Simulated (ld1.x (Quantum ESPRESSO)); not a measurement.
# Pseudopotential generation for Pm: PAW, PBE

Aim: build the potential from the settings below, then test how well it stands in for the atom: other configurations, scattering, ghost states and the plane-wave cutoff that it needs.

The numbers are computed with ld1.x (Quantum ESPRESSO) 7.5 (PBE, scalar-relativistic, spin-unpolarised reference atom).

### Step 1. Starting point

The settings as typed:

```json
{
  "element": "promethium (Pm, Z = 61)",
  "type": "PAW",
  "frozen core": "[Kr] 4d10",
  "valence charge": "15",
  "reference configuration": "4f5 5s2 5p6 5d0 6s2 6p0",
  "partial waves": "5s (bound): rcut 2.15, rcutus 2.90 bohr; 6s (bound): rcut 2.15, rcutus 2.90 bohr; 5p (bound): rcut 2.35, rcutus 3.15 bohr; 6p (bound, empty): rcut 2.35, rcutus 3.15 bohr; 5d (bound, empty): rcut 1.90, rcutus 2.50 bohr; 5d channel at 1.25 Ry: rcut 1.90, rcutus 2.50 bohr; 4f (bound): rcut 0.95, rcutus 1.20 bohr; 4f channel at 4 Ry: rcut 0.95, rcutus 1.20 bohr",
  "local potential": "all-electron potential smoothed inside 2.50 bohr (lloc = -1)",
  "core correction": "Bessel-smoothed model core inside 1.05 bohr",
  "augmentation charge": "PSQ, inside the norm-conserving radii"
}
```

The outer shells as boxes (Hund's rule for the drawing; the calculation is spin-unpolarised):

```
[Kr] core
4d [↑↓][↑↓][↑↓][↑↓][↑↓]
4f [↑ ][↑ ][↑ ][↑ ][↑ ][  ][  ]
5s [↑↓]
5p [↑↓][↑↓][↑↓]
5d [  ][  ][  ][  ][  ]
6s [↑↓]
6p [  ][  ][  ]
```

An earlier all-electron run gives the scale for the radii.

All-electron outer shells of the reference configuration (PBE, scalar-relativistic, ld1.x):

```json
{"shell": "4p", "level (eV)": "-236.70", "outermost node (bohr)": "0.31", "outermost maximum (bohr)": "0.58"}
{"shell": "4d", "level (eV)": "-122.76", "outermost node (bohr)": "0.29", "outermost maximum (bohr)": "0.60"}
{"shell": "5s", "level (eV)": "-41.87", "outermost node (bohr)": "0.70", "outermost maximum (bohr)": "1.29"}
{"shell": "5p", "level (eV)": "-22.67", "outermost node (bohr)": "0.75", "outermost maximum (bohr)": "1.46"}
{"shell": "6s", "level (eV)": "-3.54", "outermost node (bohr)": "1.74", "outermost maximum (bohr)": "3.72"}
{"shell": "4f", "level (eV)": "-2.15", "outermost node (bohr)": "–", "outermost maximum (bohr)": "0.64"}
{"shell": "5d", "level (eV)": "-1.80", "outermost node (bohr)": "0.86", "outermost maximum (bohr)": "2.20"}
{"shell": "6p", "level (eV)": "-1.22", "outermost node (bohr)": "2.10", "outermost maximum (bohr)": "5.02"}
```

### Step 2. Generating the potential

The input, Pm.in:

```
 &input
   title='Pm', zed=61., rel=1, dft='PBE', iswitch=3,
   config='[Xe] 4f5 5d0 6s2 6p0',
   nld=4, rlderiv=3.40, eminld=-5.0, emaxld=5.0, deld=0.02
 /
 &inputp
   pseudotype=3, lpaw=.true., tm=.true., lloc=-1, rcloc=2.50,
   nlcc=.true., new_core_ps=.true., rcore=1.05,
   which_augfun='PSQ', rmatch_augfun_nc=.true.,
   file_pseudopw='Pm.UPF', file_wfcaegen='ae.wfc', file_wfcncgen='nc.wfc', file_beta='beta', file_chi='chi', file_wfcusgen='us.wfc'
 /
8
5S  1  0   2.00   0.00  2.15  2.90  0.0
6S  2  0   2.00   0.00  2.15  2.90  0.0
5P  2  1   6.00   0.00  2.35  3.15  0.0
6P  3  1   0.00   0.00  2.35  3.15  0.0
5D  3  2   0.00   0.00  1.90  2.50  0.0
5D  3  2   0.00   1.25  1.90  2.50  0.0
4F  4  3   5.00   0.00  0.95  1.20  0.0
4F  4  3   0.00   4.00  0.95  1.20  0.0
 &test
   configts(1)='4f5 5s2 5p6 5d0 6s2 6p0'
 /
```

On the command line:

```sh
$ ld1.x < Pm.in > Pm.out
```

The output, Pm.out (without the banner and most projector matrices):

```text
     Program LD1 v.7.5
     --------------------------- All-electron run ----------------------------

     Pm
     scalar relativistic calculation

     atomic number is 61.00
     dft =PBE   lsd =0 sic =0 latt =0  beta=0.20 tr2=1.0E-14
     Exchange-correlation= PBE
                           (   1   4   3   4   0   0   0)
     mesh =1259 r(mesh) = 100.89962 a.u. xmin = -7.00 dx = 0.01250
     1 Ry =  13.60569312 eV, c = 137.03599908

     n l     nl                  e(Ry)          e(Ha)          e(eV)
     1 0     1S 1( 2.00)     -3309.2406     -1654.6203    -45024.5119
     2 0     2S 1( 2.00)      -538.0379      -269.0189     -7320.3782
     2 1     2P 1( 6.00)      -480.4554      -240.2277     -6536.9290
     3 0     3S 1( 2.00)      -117.3281       -58.6640     -1596.3299
     3 1     3P 1( 6.00)       -99.2502       -49.6251     -1350.3677
     4 0     4S 1( 2.00)       -23.3280       -11.6640      -317.3940
     4 1     4P 1( 6.00)       -17.3969        -8.6985      -236.6970
     3 2     3D 1(10.00)       -74.4846       -37.2423     -1013.4152
     5 0     5S 1( 2.00)        -3.0775        -1.5388       -41.8717
     5 1     5P 1( 6.00)        -1.6663        -0.8331       -22.6710
     4 2     4D 1(10.00)        -9.0225        -4.5113      -122.7576
     4 3     4F 1( 5.00)        -0.1582        -0.0791        -2.1523
     5 2     5D 1( 0.00)        -0.1325        -0.0662        -1.8027
     6 0     6S 1( 2.00)        -0.2603        -0.1302        -3.5419
     6 1     6P 1( 0.00)        -0.0897        -0.0448        -1.2198

     final scf error:  4.2E-15 reached in  32 iterations

     Etot =  -20041.139296 Ry,  -10020.569648 Ha, -272673.591101 eV

     Ekin =   21377.325812 Ry,   10688.662906 Ha,  290853.334783 eV
     Encl =  -48731.525912 Ry,  -24365.762956 Ha, -663026.186972 eV
     Eh   =    7770.315099 Ry,    3885.157549 Ha,  105720.522701 eV
     Exc  =    -457.254295 Ry,    -228.627147 Ha,   -6221.261614 eV

     normalization and overlap integrals

     s(1S/1S) =  1.000000  <r> =   0.0232  <r2> =    0.0007  r(max) =   0.0148
     s(2S/2S) =  1.000000  <r> =   0.0990  <r2> =    0.0116  r(max) =   0.0843
     s(2P/2P) =  1.000000  <r> =   0.0871  <r2> =    0.0093  r(max) =   0.0673
     s(3S/3S) =  1.000000  <r> =   0.2605  <r2> =    0.0775  r(max) =   0.2379
     s(3P/3P) =  1.000000  <r> =   0.2588  <r2> =    0.0776  r(max) =   0.2350
     s(4S/4S) =  1.000000  <r> =   0.5929  <r2> =    0.3966  r(max) =   0.5497
     s(4P/4P) =  1.000000  <r> =   0.6278  <r2> =    0.4481  r(max) =   0.5779
     s(3D/3D) =  1.000000  <r> =   0.2362  <r2> =    0.0657  r(max) =   0.1924
     s(5S/5S) =  1.000000  <r> =   1.4405  <r2> =    2.3351  r(max) =   1.2861
     s(5P/5P) =  1.000000  <r> =   1.6938  <r2> =    3.2647  r(max) =   1.4574
     s(4D/4D) =  1.000000  <r> =   0.6882  <r2> =    0.5498  r(max) =   0.6000
     s(4F/4F) =  1.000000  <r> =   1.0687  <r2> =    1.6306  r(max) =   0.6387
     s(5D/5D) =  1.000000  <r> =   3.3295  <r2> =   13.9176  r(max) =   2.2015
     s(6S/6S) =  1.000000  <r> =   4.3769  <r2> =   21.7639  r(max) =   3.7215
     s(6P/6P) =  1.000000  <r> =   6.1009  <r2> =   42.8032  r(max) =   5.0235

     ------------------------ End of All-electron run ------------------------

     --------------------- Generating PAW atomic setup --------------------

      Generating local potential from pseudized AE potential:
      Matching radius rcloc =   2.5000

      Local pseudo, rcloc= 2.495 Estimated cut-off energy=     4.02 Ry

      Computing core charge for nlcc:

       r > 1.05 : true rho core
      Core charge pseudized with two Bessel functions
      Integrated core pseudo-charge :  19.98
      Wfc-us  5S rcutus= 2.898  Estimated cut-off energy=     6.94 Ry
      Wfc-us  6S rcutus= 2.898  Estimated cut-off energy=    14.12 Ry
      Wfc-us  5P rcutus= 3.124  Estimated cut-off energy=     8.97 Ry
      Wfc-us  6P rcutus= 3.124  Estimated cut-off energy=    16.83 Ry
      Wfc-us  5D rcutus= 2.495  Estimated cut-off energy=    18.00 Ry
      Wfc-us  5D rcutus= 2.495  Estimated cut-off energy=    24.11 Ry
      Wfc-us  4F rcutus= 1.208  Estimated cut-off energy=   107.42 Ry
      Wfc-us  4F rcutus= 1.208  Estimated cut-off energy=   179.01 Ry

     Required augmentation: PSQ   radius:    3.150000

     Q pseudized with Bessel functions
     Expected ecutrho=     635.4934 due to l1=  3   l2=  3

     Estimated PAW energy = -568.886062 Ryd

     The PAW screened D coefficients
     0.10764     2.07212     0.00000     0.00000     0.00000     0.00000
     0.00000     0.00000
     2.07212     1.74298     0.00000     0.00000     0.00000     0.00000
     0.00000     0.00000
     0.00000     0.00000    -0.79220     0.46268     0.00000     0.00000
     0.00000     0.00000
     0.00000     0.00000     0.46268     0.23664     0.00000     0.00000
     0.00000     0.00000
     0.00000     0.00000     0.00000     0.00000    -0.01411    -0.01410
     0.00000     0.00000
     0.00000     0.00000     0.00000     0.00000    -0.01410    -0.00537
     0.00000     0.00000
     0.00000     0.00000     0.00000     0.00000     0.00000     0.00000
    -6.13861    -4.82810
     0.00000     0.00000     0.00000     0.00000     0.00000     0.00000
    -4.82810    -8.97262

     The PAW descreened D coefficients (US)
     0.83172    -0.13686     0.00000     0.00000     0.00000     0.00000
     0.00000     0.00000
    -0.13686    -1.31437     0.00000     0.00000     0.00000     0.00000
     0.00000     0.00000
     0.00000     0.00000     1.24553    -0.13361     0.00000     0.00000
     0.00000     0.00000
     0.00000     0.00000    -0.13361    -7.03460     0.00000     0.00000
     0.00000     0.00000
     0.00000     0.00000     0.00000     0.00000    -0.04009    -0.03693
     0.00000     0.00000
     0.00000     0.00000     0.00000     0.00000    -0.03693    -0.02778
     0.00000     0.00000
     0.00000     0.00000     0.00000     0.00000     0.00000     0.00000
    -3.43130    -3.44447
     0.00000     0.00000     0.00000     0.00000     0.00000     0.00000
    -3.44447    -8.62404

     ------------------- End of pseudopotential generation -------------------

     [... the all-electron block is printed once more ...]


     Computing logarithmic derivative in   3.38853
     Computing logarithmic derivative in   3.38853
     Computing the partial wave expansion
     R is outside the sphere for l=    0 j= 0.00
     R is outside the sphere for l=    0 j= 0.00
     R is outside the sphere for l=    1 j= 0.00
     R is outside the sphere for l=    1 j= 0.00
     R is outside the sphere for l=    2 j= 0.00
     R is outside the sphere for l=    2 j= 0.00
     R is outside the sphere for l=    3 j= 0.00
     R is outside the sphere for l=    3 j= 0.00

     ---------------------- Testing the pseudopotential ----------------------

     Pm
     scalar relativistic calculation

     atomic number is 61.00   valence charge is 15.00
     dft = SLA  PW   PBX  PBC   lsd =0 sic =0 latt =0  beta=0.20 tr2=1.0E-14
     mesh =1259 r(mesh) = 100.89962 xmin = -7.00 dx = 0.01250

     n l     nl             e AE (Ry)        e PS (Ry)    De AE-PS (Ry)
     4 3     4F   1( 5.00)       -0.15819       -0.15828        0.00010
     1 0     5S   1( 2.00)       -3.07751       -3.07759        0.00008
     2 1     5P   1( 6.00)       -1.66629       -1.66635        0.00007
     3 2     5D   1( 0.00)       -0.13249       -0.13253        0.00004
     2 0     6S   1( 2.00)       -0.26032       -0.26035        0.00003
     3 1     6P   1( 0.00)       -0.08965       -0.08969        0.00003

     eps = 8.6E-16  iter =  9

     Etot =  -20041.139296 Ry,  -10020.569648 Ha, -272673.591101 eV
     Etotps =  -568.886070 Ry,    -284.443035 Ha,   -7740.089297 eV

     Ekin =     265.844425 Ry,     132.922212 Ha,    3616.997660 eV
     Encl =    -500.972300 Ry,    -250.486150 Ha,   -6816.075371 eV
     Ehrt =     123.495944 Ry,      61.747972 Ha,    1680.247911 eV
     Ecxc =    -457.254139 Ry,    -228.627070 Ha,   -6221.259497 eV
     (Ecc =     -58.498841 Ry,     -29.249421 Ha,    -795.917281 eV)

     ---------------------- End of pseudopotential test ----------------------
```

Wall time 4.2 s (1 thread, shared host). This counts the later configuration tests of the new file too.

Partial waves on a coarse radial grid (AE all-electron, PS pseudo):

```
r (bohr)   4f AE   4f PS    5d AE   5d PS
   0.158  0.1759  0.0054   0.1477  0.0014
   0.315  0.6172  0.0715  -0.0636  0.0109
   0.473  0.9018  0.2690  -0.2240  0.0349
   0.630  0.9799  0.5530  -0.1954  0.0764
   0.788  0.9410  0.7767  -0.0671  0.1357
   0.945  0.8560  0.8314   0.0832  0.2079
   1.102  0.7605  0.7609   0.2207  0.2870
   1.260  0.6682  0.6682   0.3338  0.3656
   1.418  0.5844  0.5844   0.4200  0.4359
   1.575  0.5108  0.5108   0.4814  0.4919
   1.732  0.4464  0.4464   0.5227  0.5315
   1.890  0.3903  0.3903   0.5480  0.5551
   2.047  0.3423  0.3423   0.5607  0.5653
   2.205  0.3007  0.3007   0.5643  0.5661
   2.362  0.2652  0.2652   0.5611  0.5613
   2.520  0.2346  0.2346   0.5531  0.5531
   2.678  0.2082  0.2082   0.5417  0.5417
   2.835  0.1855  0.1855   0.5283  0.5283
   2.992  0.1660  0.1660   0.5134  0.5134
   3.150  0.1489  0.1489   0.4977  0.4977
   3.308  0.1341  0.1341   0.4815  0.4815
   3.465  0.1213  0.1213   0.4653  0.4653
   3.622  0.1100  0.1100   0.4491  0.4491
   3.780  0.0999  0.0999   0.4327  0.4327
   3.938  0.0910  0.0910   0.4164  0.4164
   4.095  0.0831  0.0831   0.4003  0.4003
```

(Continued in part 2 of 2.)
